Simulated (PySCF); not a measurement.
# C3H9Mn: ligand-field states

Wanted: ligand-field states for C3H9Mn.

Computed with PySCF 2.14.0 and routines of our own; the level stands in each step. Atoms count from 0.

### Step 1. The starting structure

13 atoms, charge 0, states of the metal's open shell are computed; geometry from: model start, shaken.

### Step 2. Optimising the geometry at PBE0-D3(BJ)/def2-TZVP

Job settings and geometry (Å):

```
{"job": {"xc": "PBE0", "basis": "def2-TZVP", "d3": "d3bj", "grid": 1, "maxiter": 45, "kind": "geom"}, "charge": 0, "metal": "Mn", "open_shell": "d4"}
Mn     0.000020     0.004480    -0.004110
C      1.911640    -0.006820    -0.014870
H      2.302120     1.053770    -0.007380
H      2.291910    -0.509480     0.900530
H      2.302800    -0.530790    -0.895620
C     -0.952070     1.646940    -0.006860
H     -1.179130     1.973570     1.006040
H     -0.378890     2.421490    -0.512760
H     -1.923510     1.542520    -0.554580
C     -0.970580    -1.667830     0.001700
H     -1.173560    -2.000080     1.018980
H     -1.937990    -1.529410    -0.528940
H     -0.375850    -2.427240    -0.525590
```

On the command line:

```console
$ OMP_NUM_THREADS=1 python lf_run.py task.json out
```

The driver reads the jobs from task.json and runs them one after another.

Log:

```text
step   0  E = -1270.33887571  max force = 0.052510
step   1  E = -1270.35677044  max force = 0.036695
step   2  E = -1270.36688454  max force = 0.017658
step   3  E = -1270.37021631  max force = 0.003428
step   4  E = -1270.37038212  max force = 0.002202
step   5  E = -1270.37050114  max force = 0.001704
step   6  E = -1270.37055839  max force = 0.002257
step   7  E = -1270.37070909  max force = 0.002604
step   8  E = -1270.37084540  max force = 0.002540
step   9  E = -1270.37094552  max force = 0.001479
step  10  E = -1270.37101180  max force = 0.001363
step  11  E = -1270.37104811  max force = 0.001318
step  12  E = -1270.37107136  max force = 0.001184
step  13  E = -1270.37109595  max force = 0.000883
step  14  E = -1270.37111243  max force = 0.000611
step  15  E = -1270.37112581  max force = 0.000797
step  16  E = -1270.37113701  max force = 0.000820
step  17  E = -1270.37114564  max force = 0.000470
step  18  E = -1270.37115124  max force = 0.000292
optimisation converged
```

Wall time 8.6 min (1 thread of Arm Neoverse V2, shared host); peak memory 0.9 GiB.

Relaxation path:

```tsv
step	energy from step 0 (eV)	largest force component (eV/Å)
0	0.0000	2.7002
1	-0.4869	1.8869
2	-0.7622	0.9080
3	-0.8528	0.1763
4	-0.8573	0.1132
5	-0.8606	0.0876
6	-0.8621	0.1161
7	-0.8662	0.1339
8	-0.8699	0.1306
9	-0.8727	0.0761
10	-0.8745	0.0701
11	-0.8755	0.0678
12	-0.8761	0.0609
13	-0.8768	0.0454
14	-0.8772	0.0314
15	-0.8776	0.0410
16	-0.8779	0.0422
17	-0.8781	0.0242
18	-0.8783	0.0150
```

Distances of close pairs at the start and the end, largest changes first:

```tsv
bond	before (Å)	after (Å)	change (Å)
Mn0–C5	1.898	2.049	+0.151
Mn0–C1	1.912	2.046	+0.134
Mn0–C9	1.934	2.011	+0.078
C1–H2	1.130	1.101	-0.030
C5–H8	1.120	1.095	-0.026
C9–H11	1.112	1.090	-0.022
C1–H3	1.111	1.094	-0.017
C5–H7	1.088	1.101	+0.012
```

The final coordinates are the input of the step that follows.

```tsv
at the end point	value
point group (found at 0.08 Å tolerance)	C1
rotational constants (GHz, main isotopes)	6.702, 3.674, 2.484
dipole moment (D)	0.15
⟨S²⟩	6.215
```

### Step 3. Ligand-field states: state-averaged CASSCF

Job settings and geometry (Å):

```
{"job": {"kind": "lf", "basis": {"metal": "x2c-TZVPall", "ligand": "x2c-SVPall"}, "nevpt": true}, "charge": 0, "metal": "Mn", "open_shell": "d4"}
Mn     0.000000     0.000000     0.000000
C      2.003767    -0.411971    -0.037668
H      2.123483    -1.505172    -0.083889
H      2.512658     0.013499    -0.908115
H      2.528068    -0.060470     0.856631
C     -2.003934    -0.426152    -0.037724
H     -2.495678    -0.051613    -0.941725
H     -2.126507    -1.519868    -0.027817
H     -2.553269    -0.028918     0.821575
C      0.013312     2.011089     0.000000
H     -0.205421     2.300830    -1.029738
H     -0.780446     2.341989     0.669450
H      0.995289     2.362210     0.311461
```

Level: state-averaged CASSCF of the metal d shell, SC-NEVPT2 on the averaged canonical orbitals, state-interaction spin-orbit coupling.

Log:

```text
basis functions 135, electrons 52, active (4e, 5o)
stage 1: DIIS on the effective Fock matrix, level shift 0.30
cycle   1  E = -1270.9108444889  dE = -1.271e+03  max|g| = 2.627e+00
cycle   2  E = -1274.6914528553  dE = -3.781e+00  max|g| = 1.190e+00
cycle   3  E = -1275.7239329584  dE = -1.032e+00  max|g| = 5.144e-01
cycle   4  E = -1275.7601742017  dE = -3.624e-02  max|g| = 1.781e-01
cycle   5  E = -1275.7931125871  dE = -3.294e-02  max|g| = 5.106e-02
cycle   6  E = -1275.7960607710  dE = -2.948e-03  max|g| = 5.218e-02
cycle   7  E = -1275.7869537764  dE =  9.107e-03  max|g| = 8.899e-02
cycle   8  E = -1275.7657941580  dE =  2.116e-02  max|g| = 1.352e-01
cycle   9  E = -1275.6479759814  dE =  1.178e-01  max|g| = 2.972e-01
cycle  10  E = -1275.3657923612  dE =  2.822e-01  max|g| = 3.892e-01
cycle  11  E = -1275.0569925473  dE =  3.088e-01  max|g| = 5.866e-01
cycle  12  E = -1274.7785086550  dE =  2.785e-01  max|g| = 7.681e-01
cycle  13  E = -1274.4486922487  dE =  3.298e-01  max|g| = 9.989e-01
cycle  14  E = -1274.0161260836  dE =  4.326e-01  max|g| = 1.354e+00
cycle  15  E = -1273.7117542612  dE =  3.044e-01  max|g| = 1.450e+00
stage 2: quasi-Newton rotations from the point of smallest gradient
cycle  17  E = -1275.7992881749  dE = -6.176e-03  max|g| = 3.313e-02
cycle  18  E = -1275.8001743825  dE = -8.862e-04  max|g| = 4.715e-02
cycle  19  E = -1275.8009440027  dE = -7.696e-04  max|g| = 3.151e-03
cycle  20  E = -1275.8009809517  dE = -3.695e-05  max|g| = 8.784e-04
cycle  21  E = -1275.8009864720  dE = -5.520e-06  max|g| = 5.222e-04
cycle  22  E = -1275.8009870011  dE = -5.291e-07  max|g| = 1.738e-04
cycle  23  E = -1275.8009871707  dE = -1.696e-07  max|g| = 9.565e-05
cycle  24  E = -1275.8009872167  dE = -4.603e-08  max|g| = 3.597e-05
cycle  25  E = -1275.8009872215  dE = -4.739e-09  max|g| = 1.181e-05
cycle  26  E = -1275.8009872224  dE = -8.918e-10  max|g| = 4.974e-06
converged average energy = -1275.8009872224

 mult deg   label        CASSCF/cm-1   NEVPT2/cm-1
   5   1   5D                  0.0           0.0
   3   1   3H              22574.2       20573.4
   3   1   3H              22269.4       20835.1
   3   1   3H              22733.8       21016.6
   3   1   3H              23157.4       21261.0
   3   1   3F              27081.9       22679.9
   3   1   3G              26263.4       23950.8
   5   1   5D              16915.5       24049.1
   3   1   3F              28261.8       24847.0
   3   1   3F              27575.5       24930.2
   3   1   3P              28881.2       26187.2
   3   1   3P              28886.2       26253.2
   3   1   3F              30301.0       27021.6
   1   1   1I              31870.6       29402.4
   1   1   1I              32143.6       29423.0
   1   1   1I              32163.1       29474.7
   1   1   1I              31900.4       29585.4
   1   1   1G              36456.7       30151.7
   5   1   5D              24232.3       32516.8
   5   1   5D              24455.4       32551.6
   1   1   1G              37690.0       33264.6
   5   1   5D              25501.5       33957.2
   3   1   3F              34768.2       34405.0
   1   1   1G              38603.4       35004.6
   1   1   1G              39097.9       35397.8
   1   1   1G              40563.8       37211.5
   1   1   1G              39468.0       37405.0
   1   1   1G              39986.5       37656.1
   1   1   1G              40255.7       38096.2
   1   1   1D              42743.0       38200.2
   1   1   1G              41148.9       38935.0
   3   1   3H              37660.7       40832.7
   3   1   3H              37399.4       40899.9
   3   1   3H              37853.9       41353.1
   3   1   3G              39542.6       41646.0
   3   1   3G              39671.9       41900.9
   3   1   3H              37130.2       42854.7
   3   1   3G              40877.4       43008.3
   3   1   3G              41928.2       43675.7
   3   1   3G              41355.2       46164.1
   3   1   3F              42917.1       47058.4
   3   1   3F              42322.2       47137.7
   1   1   1I              46288.5       47574.2
   3   1   3G              43447.7       48623.7
   3   1   3H              43541.0       48944.0
   1   1   1I              48351.9       49239.7
   1   1   1I              47866.5       49291.8
   3   1   3H              44837.5       49954.9
   3   1   3G              44544.9       50072.5
   1   1   1I              48962.5       50191.1
   1   1   1I              48202.9       50356.9
   3   1   3F              47844.6       50652.0
   1   1   1I              49711.5       54182.2
   1   1   1I              50091.7       54327.8
   3   1   3G              51300.1       54794.4
   1   1   1F              53653.2       55033.4
   3   1   3P              52190.7       55377.4
   1   1   1F              57021.5       55488.3
   3   1   3D              51791.6       55592.6
   1   1   1F              55791.4       55772.4

spin-orbit levels / cm-1
      0.00  x1  5D 1.00
      0.02  x1  5D 1.00
      7.03  x1  5D 1.00
      7.16  x1  5D 1.00
      9.46  x1  5D 1.00
  20564.51  x1  3H 0.99
  20569.05  x1  3H 0.99
  20579.32  x1  3H 0.99
  20829.61  x1  3H 0.97
  20834.91  x1  3H 0.99
  20839.73  x1  3H 0.96 3H 0.03
  21014.94  x1  3H 1.00
  21020.65  x1  3H 0.96 3H 0.03
  21032.25  x1  3H 0.97
  21259.08  x1  3H 1.00
  21264.72  x1  3H 0.99
  21272.30  x1  3H 0.99
  22630.72  x1  3F 0.98
  22654.97  x1  3F 0.98
  22667.43  x1  3F 0.98
  23934.03  x1  3G 0.89 5D 0.09
  23935.17  x1  3G 0.95 5D 0.04
  23944.36  x1  3G 0.86 5D 0.12
  23968.25  x1  5D 0.84 3F 0.09 3G 0.07
  23977.44  x1  5D 0.87 3F 0.07 3G 0.05
  24004.33  x1  5D 0.81 3G 0.12 3F 0.07
  24047.45  x1  5D 0.95
  24049.26  x1  5D 0.95
  24822.54  x1  3F 0.55 3F 0.40
  24874.70  x1  3F 0.63 3F 0.29 5D 0.06
```

It took 10 s on 1 thread of Arm Neoverse V2, shared host; peak memory 0.6 GiB.

Warnings kept with the result: strongly covalent, metal-shell active space is small for this complex.

In short:

```tsv
quantity	value
spin-orbit constant ζ	300 cm⁻¹
```

Powder susceptibility:

```tsv
T (K)	χT (cm³ K/mol)	μ(eff)
2	2.362	4.35
5	2.731	4.67
10	2.905	4.82
20	2.964	4.87
30	2.977	4.88
50	2.983	4.88
75	2.986	4.89
100	2.987	4.89
150	2.989	4.89
200	2.990	4.89
250	2.991	4.89
300	2.992	4.89
```

Orbitals, density, ELF and potential are computed afterwards from the orbital file.

The spin density lies nearest to Mn0 96 %.

### Step 4. Ligand-field states: state-averaged CASSCF (basis x2c-TZVPall)

The job, as its differences from that of step 3:

```diff
@@ -1,2 +1,2 @@
-{"job": {"kind": "lf", "basis": {"metal": "x2c-TZVPall", "ligand": "x2c-SVPall"}, "nevpt": true}, "charge": 0, "metal": "Mn", "open_shell": "d4"}
+{"job": {"kind": "lf", "basis": "x2c-TZVPall", "nevpt": true}, "charge": 0, "metal": "Mn", "open_shell": "d4"}
 Mn     0.000000     0.000000     0.000000
```

With the program's defaults for keys left out, this is: state-averaged CASSCF of the metal d shell, SC-NEVPT2 on the averaged canonical orbitals, state-interaction spin-orbit coupling.

Log:

```text
basis functions 195, electrons 52, active (4e, 5o)
stage 1: DIIS on the effective Fock matrix, level shift 0.30
cycle   1  E = -1269.0103530467  dE = -1.269e+03  max|g| = 2.859e+00
cycle   2  E = -1274.0232012635  dE = -5.013e+00  max|g| = 1.460e+00
cycle   3  E = -1275.7227642904  dE = -1.700e+00  max|g| = 6.657e-01
cycle   4  E = -1275.8625327285  dE = -1.398e-01  max|g| = 2.309e-01
cycle   5  E = -1275.9222783490  dE = -5.975e-02  max|g| = 5.334e-02
cycle   6  E = -1275.9231012469  dE = -8.229e-04  max|g| = 7.450e-02
cycle   7  E = -1275.9145654813  dE =  8.536e-03  max|g| = 9.117e-02
cycle   8  E = -1275.9282121157  dE = -1.365e-02  max|g| = 3.726e-02
cycle   9  E = -1275.9307768595  dE = -2.565e-03  max|g| = 3.191e-02
cycle  10  E = -1275.9042525897  dE =  2.652e-02  max|g| = 1.791e-01
cycle  11  E = -1275.7271164786  dE =  1.771e-01  max|g| = 4.427e-01
cycle  12  E = -1275.3298692087  dE =  3.972e-01  max|g| = 6.262e-01
cycle  13  E = -1274.9208180902  dE =  4.091e-01  max|g| = 6.880e-01
cycle  14  E = -1274.7000847781  dE =  2.207e-01  max|g| = 8.272e-01
cycle  15  E = -1274.5989163767  dE =  1.012e-01  max|g| = 8.512e-01
stage 2: quasi-Newton rotations from the point of smallest gradient
cycle  17  E = -1275.9315474253  dE = -7.706e-04  max|g| = 2.099e-02
cycle  18  E = -1275.9319427412  dE = -3.953e-04  max|g| = 5.991e-03
cycle  19  E = -1275.9319987050  dE = -5.596e-05  max|g| = 2.107e-03
cycle  20  E = -1275.9320089385  dE = -1.023e-05  max|g| = 7.307e-04
cycle  21  E = -1275.9320104550  dE = -1.516e-06  max|g| = 3.206e-04
cycle  22  E = -1275.9320106537  dE = -1.987e-07  max|g| = 7.718e-05
cycle  23  E = -1275.9320106914  dE = -3.764e-08  max|g| = 2.525e-05
cycle  24  E = -1275.9320106960  dE = -4.652e-09  max|g| = 1.034e-05
cycle  25  E = -1275.9320106965  dE = -4.513e-10  max|g| = 3.136e-06
converged average energy = -1275.9320106965

 mult deg   label        CASSCF/cm-1   NEVPT2/cm-1
   5   1   5D                  0.0           0.0
   3   1   3H              22585.1       20533.4
   3   1   3H              22277.1       20764.9
   3   1   3H              22735.0       20955.5
   3   1   3H              23161.3       21197.1
   3   1   3F              27044.6       22607.2
   5   1   5D              16742.5       23574.1
   3   1   3G              26269.8       23870.9
   3   1   3F              28282.4       24782.4
   3   1   3F              27565.5       24876.0
   3   1   3P              28860.5       25804.3
   3   1   3F              28895.2       26402.3
   3   1   3F              30351.9       26935.0
   1   1   1I              32158.7       29313.3
   1   1   1I              31879.3       29338.7
   1   1   1I              32177.7       29431.6
   1   1   1I              31911.7       29532.1
   1   1   1G              36473.9       30144.1
   5   1   5D              24080.8       31960.9
   5   1   5D              24378.2       32061.0
   1   1   1G              37668.7       33165.8
   5   1   5D              25394.5       33427.4
   3   1   3F              34725.7       34201.5
   1   1   1G              38571.5       34876.8
   1   1   1G              39118.6       35293.3
   1   1   1G              40590.3       37103.2
   1   1   1G              39460.2       37271.1
   1   1   1G              39975.7       37521.7
   1   1   1G              40244.4       37906.6
   1   1   1D              42700.9       38041.4
   1   1   1G              41165.1       38804.0
   3   1   3H              37576.9       40497.3
   3   1   3H              37330.9       40651.4
   3   1   3H              37763.8       41133.7
   3   1   3G              39445.6       41148.3
   3   1   3G              39556.6       41402.4
   3   1   3H              37007.3       42415.8
   3   1   3G              40806.0       42554.6
   3   1   3G              41843.9       43255.4
   3   1   3G              41224.7       45624.3
   3   1   3F              42849.7       46558.9
   3   1   3F              42204.6       46581.7
   1   1   1I              46226.7       47231.0
   3   1   3G              43404.8       48254.9
   3   1   3G              43458.1       48318.8
   1   1   1I              48313.2       48866.4
   1   1   1I              47807.3       48912.5
   3   1   3H              44777.6       49447.2
   3   1   3G              44461.7       49549.9
   1   1   1I              48132.5       49852.4
   1   1   1I              48953.9       49858.1
   3   1   3F              47746.5       50099.7
   1   1   1I              49608.7       53647.6
   1   1   1I              49989.8       53777.8
   3   1   3G              51202.1       54231.8
   1   1   1F              53586.3       54535.6
   3   1   3P              52122.7       54856.4
   3   1   3D              51745.3       55064.5
   1   1   1F              57005.4       55109.9
   1   1   1F              55734.8       55370.1

spin-orbit levels / cm-1
      0.00  x1  5D 1.00
      0.02  x1  5D 1.00
      7.08  x1  5D 1.00
      7.17  x1  5D 1.00
      9.50  x1  5D 1.00
  20523.70  x1  3H 0.99
  20528.26  x1  3H 0.99
  20538.78  x1  3H 0.99
  20759.14  x1  3H 0.97
  20764.61  x1  3H 0.99
  20769.70  x1  3H 0.96 3H 0.03
  20953.57  x1  3H 0.99
  20959.31  x1  3H 0.96 3H 0.03
  20970.77  x1  3H 0.97
  21195.11  x1  3H 1.00
  21201.02  x1  3H 0.99
  21208.60  x1  3H 0.99
  22551.17  x1  3F 0.97
  22575.01  x1  3F 0.97
  22589.05  x1  3F 0.97
  23518.95  x1  5D 0.95 3F 0.04
  23524.72  x1  5D 0.96 3F 0.03
  23547.96  x1  5D 0.94 3F 0.04
  23581.90  x1  5D 0.97
  23584.66  x1  5D 0.97
  23857.87  x1  3G 0.98
  23860.17  x1  3G 0.98
  23874.55  x1  3G 0.98
  24750.53  x1  3F 0.61 3F 0.35
  24792.99  x1  3F 0.73 3F 0.21 5D 0.03
```

Wall time 15 s (1 thread of Arm Neoverse V2, shared host); peak memory 0.7 GiB.

Warnings kept with the result: strongly covalent, metal-shell active space is small for this complex.

Key values:

```tsv
quantity	value
spin-orbit constant ζ	301 cm⁻¹
```

Powder susceptibility:

```tsv
T (K)	χT (cm³ K/mol)	μ(eff)
2	2.360	4.34
20	2.963	4.87
100	2.987	4.89
300	2.991	4.89
```

[end of part 1 of 2]
